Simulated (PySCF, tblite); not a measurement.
# AlBH₆O₆, a fragment of a glass network (dimer): NMR shifts, core binding energies and electronic excitations

What NMR shifts, core binding energies and electronic excitations should one expect for `OB(O)[OH+][Al-]([OH])([OH])[OH]`? It is drawn as: Al B3, H ends, O bridges.

Programs: tblite 0.8.0 and PySCF 2.14.0. All values are calculated, for the isolated system unless a continuum is named. Atoms count from 0, parts from 1.

## 1. Starting point

14 atoms, charge 0, multiplicity 1; geometry: distance geometry start.

## 2. Relaxing the cluster with GFN2-xTB

What the job is given:

```
{"job": {"kind": "relax", "xc": "GFN2-xTB", "basis": "xTB"}, "charge": 0, "multiplicity": 1}
O     -0.908116     0.734945     2.313839
B     -0.689824     1.494022     1.071976
O      0.724897     1.828642     0.709863
O     -1.611845     1.136939    -0.086306
Al    -1.093825    -0.397418    -1.034895
O     -0.929679    -1.843854     0.116871
O      0.534852    -0.073052    -1.908716
O     -2.408491    -0.785718    -2.309340
H     -0.197227     0.517205     2.955514
H      1.408719     2.113521     1.303629
H     -2.547931     1.260192     0.079580
H     -1.633086    -2.356550     0.500320
H      1.385557    -0.403441    -1.604617
H     -3.118757    -1.423484    -2.194196
```

Method: GFN2-xTB geometry optimisation, gas phase.

Launch:

```bash
$ OMP_NUM_THREADS=1 python cluster_run.py task.json out
```

The driver reads the jobs from task.json and runs them one after another.

What it wrote:

```text
step      E/eV     max force
  0    -815.84311    4.475
  1    -816.91553    2.970
  2    -817.89606    4.086
  3    -818.14251    1.106
  4    -818.23967    0.833
  5    -818.28972    0.778
  6    -818.32714    0.530
  7    -818.37006    0.594
  8    -818.39559    0.414
  9    -818.41498    0.358
 10    -818.43019    0.389
 11    -818.45226    0.441
 12    -818.47779    0.431
 13    -818.49731    0.386
 14    -818.51052    0.327
 15    -818.52271    0.367
 16    -818.53970    0.433
 17    -818.55856    0.500
 18    -818.57677    0.356
 19    -818.58636    0.406
 20    -818.59374    0.352
 21    -818.60063    0.275
 22    -818.60943    0.286
 23    -818.61494    0.286
 24    -818.62802    0.371
 25    -818.64250    0.364
 26    -818.65323    0.434
 27    -818.65707    0.404
 28    -818.66499    0.303
 29    -818.67070    0.345
 30    -818.68043    0.418
 31    -818.68721    0.280
 32    -818.69513    0.535
 33    -818.70617    0.429
 34    -818.71192    0.381
 35    -818.72251    0.193
 36    -818.73643    0.236
 37    -818.74244    0.174
 38    -818.74466    0.137
 39    -818.74660    0.237
 40    -818.74936    0.214
 41    -818.75219    0.328
 42    -818.75502    0.179
 43    -818.75720    0.122
 44    -818.75954    0.142
 45    -818.76230    0.173
 46    -818.76442    0.128
 47    -818.76557    0.092
 48    -818.76668    0.109
 49    -818.76799    0.116
 50    -818.77052    0.118
 51    -818.77149    0.074
 52    -818.77213    0.080
 53    -818.77260    0.076
 54    -818.77348    0.085
 55    -818.77474    0.087
 56    -818.77617    0.066
 57    -818.77725    0.071
 58    -818.77807    0.072
 59    -818.77894    0.098
 60    -818.78039    0.107
 61    -818.78253    0.132
 62    -818.78536    0.278
 63    -818.78791    0.179
 64    -818.79067    0.238
 65    -818.79239    0.219
 66    -818.79394    0.086
 67    -818.79452    0.090
 68    -818.79514    0.112
 69    -818.79583    0.111
 70    -818.79745    0.124
 71    -818.80123    0.102
 72    -818.80351    0.105
 73    -818.80346    0.253
 74    -818.80515    0.083
 75    -818.80555    0.058
 76    -818.80599    0.053
 77    -818.80650    0.078
 78    -818.80725    0.108
 79    -818.80837    0.101
 80    -818.80959    0.092
 81    -818.81057    0.089
 82    -818.81122    0.089
 83    -818.81174    0.078
 84    -818.81231    0.103
 85    -818.81304    0.114
 86    -818.81393    0.108
 87    -818.81480    0.088
 88    -818.81505    0.053
 89    -818.81527    0.038
 90    -818.81545    0.037
 91    -818.81564    0.050
 92    -818.81592    0.042
 93    -818.81625    0.058
 94    -818.81661    0.069
 95    -818.81700    0.073
 96    -818.81740    0.051
 97    -818.81778    0.054
 98    -818.81805    0.053
 99    -818.81825    0.044
100    -818.81841    0.046
101    -818.81862    0.036
102    -818.81883    0.047
103    -818.81907    0.046
104    -818.81929    0.056
105    -818.81950    0.034
106    -818.81964    0.030
107    -818.81977    0.033
108    -818.81989    0.031
109    -818.82005    0.044
110    -818.82025    0.034
111    -818.82051    0.034
112    -818.82070    0.032
113    -818.82093    0.051
114    -818.82108    0.035
115    -818.82116    0.033
116    -818.82125    0.027
117    -818.82143    0.032
118    -818.82167    0.040
119    -818.82189    0.028
120    -818.82205    0.018
121    -818.82216    0.020
122    -818.82223    0.031
123    -818.82219    0.034
124    -818.82235    0.027
125    -818.82241    0.023
126    -818.82252    0.041
127    -818.82259    0.020
128    -818.82270    0.024
129    -818.82262    0.130
130    -818.82290    0.042
131    -818.82301    0.022
132    -818.82114    0.308
133    -818.82311    0.017
134    -818.82319    0.021
135    -818.82199    0.289
136    -818.82334    0.019
137    -818.82344    0.019
138    -818.82198    0.238
139    -818.82357    0.017
140    -818.82364    0.015
141    -818.82332    0.183
142    -818.82375    0.015
143    -818.82380    0.014
144    -818.82385    0.063
145    -818.82392    0.033
146    -818.82397    0.018
147    -818.82413    0.027
148    -818.82418    0.031
149    -818.82420    0.017
150    -818.82424    0.016
151    -818.82430    0.011
152    -818.82432    0.011
153    -818.82434    0.015
154    -818.82438    0.016
155    -818.82441    0.013
156    -818.82443    0.010
157    -818.82444    0.011
158    -818.82445    0.008
```

Relaxation path: (the energy doesn't fall at every step)

| step | energy from step 0 (eV) | largest force (eV/Å) |
| --- | --- | --- |
| 0 | 0.0000 | 4.4741 |
| 6 | -2.4840 | 0.5304 |
| 12 | -2.6347 | 0.4309 |
| 18 | -2.7337 | 0.3554 |
| 24 | -2.7849 | 0.3713 |
| 30 | -2.8373 | 0.4180 |
| 36 | -2.8933 | 0.2368 |
| 42 | -2.9119 | 0.1794 |
| 48 | -2.9236 | 0.1090 |
| 54 | -2.9304 | 0.0853 |
| 60 | -2.9373 | 0.1070 |
| 66 | -2.9508 | 0.0865 |
| 72 | -2.9604 | 0.1047 |
| 78 | -2.9641 | 0.1082 |
| 84 | -2.9692 | 0.1028 |
| 90 | -2.9723 | 0.0370 |
| 96 | -2.9743 | 0.0510 |
| 102 | -2.9757 | 0.0471 |
| 108 | -2.9768 | 0.0314 |
| 114 | -2.9780 | 0.0350 |
| 120 | -2.9789 | 0.0189 |
| 126 | -2.9794 | 0.0416 |
| 132 | -2.9780 | 0.3073 |
| 138 | -2.9789 | 0.2379 |
| 144 | -2.9807 | 0.0626 |
| 150 | -2.9811 | 0.0157 |
| 156 | -2.9813 | 0.0099 |
| 158 | -2.9813 | 0.0073 |

Distances of close pairs at the start and the end, largest changes first:

| bond | before (Å) | after (Å) | change (Å) |
| --- | --- | --- | --- |
| Al4–O6 | 1.877 | 1.673 | -0.204 |
| Al4–O5 | 1.856 | 1.665 | -0.191 |
| Al4–O7 | 1.872 | 1.689 | -0.183 |
| B1–O3 | 1.523 | 1.359 | -0.164 |
| B1–O2 | 1.498 | 1.344 | -0.154 |
| O0–B1 | 1.472 | 1.362 | -0.110 |
| O3–Al4 | 1.877 | 1.957 | +0.080 |
| O0–H8 | 0.982 | 0.955 | -0.027 |

## 3. Relaxing the molecule at PBE0-D3(BJ)/def2-SVP

What the job is given:

```
{"job": {"xc": "PBE0", "basis": "def2-SVP", "d3": "d3bj", "grid": 2, "kind": "geom", "shake": 0.01}, "charge": 0, "multiplicity": 1}
O     -0.460550     1.854280     2.036873
B      0.224683     1.033253     1.231156
O      1.538288     0.832001     1.271416
O     -0.434729     0.339878     0.297753
Al    -0.245644    -0.945446    -1.175050
O      0.107716    -2.318514    -0.311988
O      0.977513    -0.254829    -2.092065
O     -1.812386    -0.624667    -1.663360
H     -0.014176     2.397497     2.708288
H      2.081458     1.304979     1.932822
H     -1.418672     0.502807     0.263321
H     -0.094801    -3.141463     0.111290
H      1.881529    -0.293623    -2.142860
H     -2.336706    -0.700761    -2.453186
```

What it wrote:

```text
step   0  E = -721.50913997  max force = 0.058963
step   1  E = -721.52530949  max force = 0.018123
step   2  E = -721.52630980  max force = 0.003622
step   3  E = -721.52679023  max force = 0.008518
step   4  E = -721.52721208  max force = 0.006006
step   5  E = -721.52744411  max force = 0.002917
step   6  E = -721.52755116  max force = 0.002058
step   7  E = -721.52761810  max force = 0.001986
step   8  E = -721.52772067  max force = 0.001958
step   9  E = -721.52780215  max force = 0.002093
step  10  E = -721.52788597  max force = 0.002130
step  11  E = -721.52797089  max force = 0.002211
step  12  E = -721.52808771  max force = 0.002440
step  13  E = -721.52834719  max force = 0.003925
step  14  E = -721.52866175  max force = 0.002345
step  15  E = -721.52956069  max force = 0.009970
step  16  E = -721.52788352  max force = 0.016937
step  17  E = -721.52995254  max force = 0.011541
step  18  E = -721.53045232  max force = 0.006584
step  19  E = -721.53075435  max force = 0.003803
step  20  E = -721.52980296  max force = 0.009171
step  21  E = -721.53081249  max force = 0.004719
step  22  E = -721.53101856  max force = 0.001183
step  23  E = -721.53107152  max force = 0.001325
step  24  E = -721.53110778  max force = 0.000692
step  25  E = -721.53114259  max force = 0.000650
step  26  E = -721.53115890  max force = 0.000681
step  27  E = -721.53118857  max force = 0.000673
step  28  E = -721.53121461  max force = 0.000640
step  29  E = -721.53123213  max force = 0.000648
step  30  E = -721.53124445  max force = 0.000451
step  31  E = -721.53125108  max force = 0.000247
optimisation converged
```

Wall time 6.7 min (1 thread of Arm Neoverse V2, shared host); peak memory 0.84 GiB.

Step by step: (the energy doesn't fall at every step)

| step | energy from step 0 (eV) | largest force component (eV/Å) |
| --- | --- | --- |
| 0 | 0.0000 | 3.0320 |
| 1 | -0.4400 | 0.9319 |
| 2 | -0.4672 | 0.1863 |
| 3 | -0.4803 | 0.4380 |
| 4 | -0.4918 | 0.3088 |
| 5 | -0.4981 | 0.1500 |
| 6 | -0.5010 | 0.1058 |
| 7 | -0.5028 | 0.1021 |
| 8 | -0.5056 | 0.1007 |
| 9 | -0.5078 | 0.1076 |
| 10 | -0.5101 | 0.1095 |
| 11 | -0.5124 | 0.1137 |
| 12 | -0.5156 | 0.1255 |
| 13 | -0.5227 | 0.2018 |
| 14 | -0.5312 | 0.1206 |
| 15 | -0.5557 | 0.5127 |
| 16 | -0.5100 | 0.8709 |
| 17 | -0.5663 | 0.5935 |
| 18 | -0.5799 | 0.3386 |
| 19 | -0.5882 | 0.1956 |
| 20 | -0.5623 | 0.4716 |
| 21 | -0.5897 | 0.2427 |
| 22 | -0.5953 | 0.0608 |
| 23 | -0.5968 | 0.0681 |
| 24 | -0.5978 | 0.0356 |
| 25 | -0.5987 | 0.0334 |
| 26 | -0.5992 | 0.0350 |
| 27 | -0.6000 | 0.0346 |
| 28 | -0.6007 | 0.0329 |
| 29 | -0.6012 | 0.0333 |
| 30 | -0.6015 | 0.0232 |
| 31 | -0.6017 | 0.0127 |

Distances of close pairs at the start and the end, largest changes first:

| bond | before (Å) | after (Å) | change (Å) |
| --- | --- | --- | --- |
| B1–O3 | 1.337 | 1.416 | +0.079 |
| Al4–O6 | 1.677 | 1.742 | +0.064 |
| Al4–O7 | 1.672 | 1.730 | +0.058 |
| Al4–O5 | 1.660 | 1.714 | +0.054 |
| O6–H12 | 0.906 | 0.960 | +0.053 |
| O3–H10 | 0.998 | 0.973 | -0.024 |
| B1–O2 | 1.330 | 1.353 | +0.023 |
| O2–H9 | 0.978 | 0.959 | -0.019 |

The final coordinates are the input of the step that follows.

| at the end point | value |
| --- | --- |
| point group (found at 0.08 Å tolerance) | C1 |
| rotational constants (GHz, main isotopes) | 2.561, 1.212, 1.045 |
| dipole moment (D) | 3.09 |

## 4. NMR shieldings: PBE0/pcSseg-1

What the job is given:

```
{"job": {"kind": "nmr", "xc": "PBE0", "basis": "pcSseg-1"}, "charge": 0, "multiplicity": 1}
O     -0.217223     2.129924     1.081021
B      0.224032     0.852189     1.181331
O      1.370976     0.385919     1.726228
O     -0.736779    -0.144009     0.881129
Al    -0.284885    -0.891451    -0.876073
O      0.356001    -2.480783    -0.870850
O      0.908744     0.345608    -1.155739
O     -1.914728    -0.565212    -1.356767
H      0.438938     2.812589     1.235939
H      2.054245     1.045830     1.859612
H     -1.598232     0.240787     0.641332
H     -0.203503    -3.252783    -0.779763
H      1.817467     0.069321    -1.292341
H     -2.225723    -0.563244    -2.261545
```

With the program's defaults for keys left out, this is: GIAO PBE0/pcSseg-1 NMR shielding, non-relativistic, gas phase.

What it wrote:

```text
coarse grid: 12952 points
cycle   1  E = -721.3913084039  dE =  1.153e+00  |g| = 1.552e+00  |ddm| = 3.318e+00
cycle   2  E = -720.9635813048  dE =  4.277e-01  |g| = 2.187e+00  |ddm| = 2.277e+00
cycle   3  E = -721.8082137153  dE = -8.446e-01  |g| = 1.407e-01  |ddm| = 1.503e+00
cycle   4  E = -721.8109512530  dE = -2.738e-03  |g| = 7.148e-02  |ddm| = 1.184e-01
cycle   5  E = -721.8117695793  dE = -8.183e-04  |g| = 9.082e-03  |ddm| = 3.681e-02
cycle   6  E = -721.8117830660  dE = -1.349e-05  |g| = 2.746e-03  |ddm| = 7.123e-03
cycle   7  E = -721.8117841656  dE = -1.100e-06  |g| = 1.119e-03  |ddm| = 2.099e-03
final grid: 122584 points
cycle   8  E = -721.9141572290  dE = -4.732e-05  |g| = 1.058e-02  |ddm| = 1.785e-02
cycle   9  E = -721.9141402064  dE =  1.702e-05  |g| = 1.463e-02  |ddm| = 1.328e-02
cycle  10  E = -721.9141752398  dE = -3.503e-05  |g| = 6.968e-04  |ddm| = 7.988e-03
cycle  11  E = -721.9141753042  dE = -6.443e-08  |g| = 3.410e-04  |ddm| = 5.260e-04
cycle  12  E = -721.9141753229  dE = -1.864e-08  |g| = 5.713e-05  |ddm| = 1.864e-04
cycle  13  E = -721.9141753235  dE = -6.228e-10  |g| = 1.161e-05  |ddm| = 5.138e-05
converged SCF energy = -721.9141753235

GIAO shielding tensors (ppm)
atom      isotropic    diamagn.    paramagn.     s11        s22        s33       span
  0 O      239.316     386.881    -147.565    166.378    265.850    285.720    119.342
  1 B       83.355     195.186    -111.831     64.447     88.896     96.721     32.274
  2 O      240.271     386.918    -146.647    163.624    276.437    280.753    117.129
  3 O      245.352     396.449    -151.097    197.256    262.539    276.260     79.004
  4 Al     490.152     796.574    -306.422    427.505    508.493    534.459    106.953
  5 O      321.715     388.581     -66.865    296.943    307.044    361.159     64.216
  6 O      304.959     391.166     -86.207    282.160    298.897    333.820     51.660
  7 O      323.071     390.778     -67.708    293.380    312.452    363.380     69.999
  8 H       28.439      30.247      -1.808     21.998     23.602     39.718     17.719
  9 H       28.704      30.683      -1.979     22.622     23.912     39.579     16.957
 10 H       26.415      32.253      -5.838     18.203     24.816     36.226     18.024
 11 H       30.539      31.093      -0.554     22.398     24.025     45.194     22.796
 12 H       31.019      33.001      -1.982     23.653     25.126     44.277     20.624
 13 H       30.902      31.857      -0.955     22.745     23.448     46.514     23.769
```

Wall time 20 s (1 thread of Arm Neoverse V2, shared host); peak memory 0.99 GiB.

Shifts follow as δ = σ(reference) − σ, with reference shieldings (ppm) from runs at the same level and on the same kind of geometry: $^{1}$H TMS 31.27, $^{17}$O H2O 334.6, $^{11}$B BF3·OEt2 100.7, $^{27}$Al AlH4- 489.3. The references are single molecules in the gas phase, so shifts against H2O, NH3, PH3, H3PO4 or CFCl3 are not on the usual liquid scales and can be off by tens of ppm. Shifts against hydride references such as AlH4− lie on their own scale.

| atoms | environment | σ (ppm) | δ (ppm) |
| --- | --- | --- | --- |
| H10 | hydrogen on a donor oxygen of a Lewis adduct | 26.41 | 4.85 |
| H8 | hydrogen on an oxygen bonded to B | 28.44 | 2.83 |
| H9 | hydrogen on an oxygen bonded to B | 28.70 | 2.56 |
| H11 | hydrogen on an oxygen bonded to Al | 30.54 | 0.73 |
| H13 | hydrogen on an oxygen bonded to Al | 30.90 | 0.36 |
| H12 | hydrogen on an oxygen bonded to Al | 31.02 | 0.25 |
| O0 | oxygen bonded to B, H | 239.3 | 95.2 |
| O2 | oxygen bonded to B, H | 240.3 | 94.3 |
| O3 | donor oxygen of a Lewis adduct | 245.4 | 89.2 |
| O6 | oxygen bonded to Al, H | 305.0 | 29.6 |
| O5 | oxygen bonded to Al, H | 321.7 | 12.8 |
| O7 | oxygen bonded to Al, H | 323.1 | 11.5 |
| B1 | boron bonded to 3 O | 83.4 | 17.4 |
| Al4 | aluminium bonded to 4 O | 490.2 | -0.9 |

Charges from the same density, by scheme (e):

| atoms | Mulliken | IAO | Hirshfeld | ESP fit |
| --- | --- | --- | --- | --- |
| O0 | -0.42 | -0.55 | -0.25 | -0.68 |
| B1 | 0.71 | 0.64 | 0.31 | 0.70 |
| O2 | -0.41 | -0.54 | -0.25 | -0.61 |
| O3 | -0.52 | -0.55 | -0.17 | -0.55 |
| Al4 | 1.13 | 1.31 | 0.55 | 1.20 |
| O5 | -0.65 | -0.83 | -0.41 | -0.88 |
| O6 | -0.69 | -0.83 | -0.39 | -0.88 |
| O7 | -0.70 | -0.85 | -0.41 | -0.97 |

Mayer bond orders: O0–B1 1.21, B1–O2 1.20, B1–O3 0.84, O3–Al4 0.36, Al4–O5 0.99, Al4–O6 0.81, Al4–O7 0.89.

(Continued in part 2 of 2.)
